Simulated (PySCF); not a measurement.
# C3H9Lu (Lu(CH3)3): the cost of one run

Method: PBE, Lu lcecp-1-SVP with ECP60, C def2-SVP, H def2-SVP; scalar-relativistic core potentials, no spin–orbit coupling; program: PySCF 2.14.0.

## Step 1: Where the work starts

13 atoms, charge 0, spin multiplicity 1.

Bond lengths: Lu1–C2 2.319 Å, Lu1–C6 2.319 Å, Lu1–C10 2.319 Å, C2–H3 1.116 Å, C2–H4 1.115 Å, C2–H5 1.115 Å, C6–H7 1.116 Å, C6–H8 1.115 Å, C6–H9 1.115 Å, C10–H11 1.116 Å, C10–H12 1.115 Å, C10–H13 1.115 Å. Angles: C2–Lu1–C6 108.2°, C2–Lu1–C10 108.2°, C6–Lu1–C10 108.2°, Lu1–C2–H3 115.5°, Lu1–C2–H4 109.8°, Lu1–C2–H5 111.9°, H3–C2–H4 105.9°, H3–C2–H5 106.6°, H4–C2–H5 106.5°, Lu1–C6–H7 115.5°, Lu1–C6–H8 109.8°, Lu1–C6–H9 111.9°, H7–C6–H8 105.9°, H7–C6–H9 106.6°, H8–C6–H9 106.5°, Lu1–C10–H11 115.5°, Lu1–C10–H12 109.8°, Lu1–C10–H13 111.9° and more.

Coordinates:

```xyz
13
charge 0, multiplicity 1
Lu    0.00000    0.00000   -0.79221
C     2.17001   -0.00253    0.02657
H     2.95349    0.34860   -0.68601
H     2.24043    0.67059    0.91302
H     2.48393   -1.01497    0.37129
C    -1.08282    1.88055    0.02657
H    -1.77864    2.38350   -0.68601
H    -1.70096    1.60497    0.91302
H    -0.36298    2.65863    0.37129
C    -1.08719   -1.87802    0.02657
H    -1.17485   -2.73210   -0.68601
H    -0.53946   -2.27556    0.91302
H    -2.12096   -1.64367    0.37129
```

Formal oxidation states: Lu +3. Each metal's 14 4f electrons lie in its core potential, so multiplicities, spins and levels count the valence alone. An earlier session relaxed this geometry at PBE, Lu lcecp-1-SVP with ECP60, C def2-SVP, H def2-SVP (singlet, point group C3).

Its energy there is -159.421350 Eh.

## Step 2: Atoms moved at random, σ = 0.15 Å

File run.py (the lines that set the calculation):

```python
mol = gto.M(atom='''
Lu    -0.13704    -0.03716    -0.82204
C      2.32127     0.30769    -0.07055
H      2.93989     0.21669    -0.45008
H      2.16856     0.57556     0.71119
H      2.44541    -1.00540     0.37507
C     -1.02889     1.72442    -0.06863
H     -1.79332     2.38167    -0.53575
H     -1.63602     1.76197     1.01254
H     -0.53424     2.64906     0.26669
C     -0.96918    -1.78717     0.20127
H     -1.28199    -2.91317    -0.59244
H     -0.56489    -2.22960     0.68694
H     -1.92957    -1.64456     0.36816''',
    basis={'Lu': 'lcecp-1-SVP', 'C': 'def2-SVP', 'H': 'def2-SVP'},
    ecp={'Lu': 'lcecp-1-SVP'},
    charge=0, spin=0)
mf = dft.RKS(mol, xc='PBE')
mf.grids.atom_grid = (50, 194)  # f atoms: unpruned, at least (60, 302)
mf = mf.density_fit()  # fitting sets: Lu AutoAux, C def2-universal-JKFIT, H def2-universal-JKFIT
mf.conv_tol = 1e-08; mf.max_cycle = 55
mf.kernel(dm0)  # dm0: the density of the relaxed state
```

Started as:

```sh
> OMP_NUM_THREADS=2 python run.py
```

**Question.** How long does this run take on 2 threads of Arm Neoverse V1, shared host?

About 8.5 s.
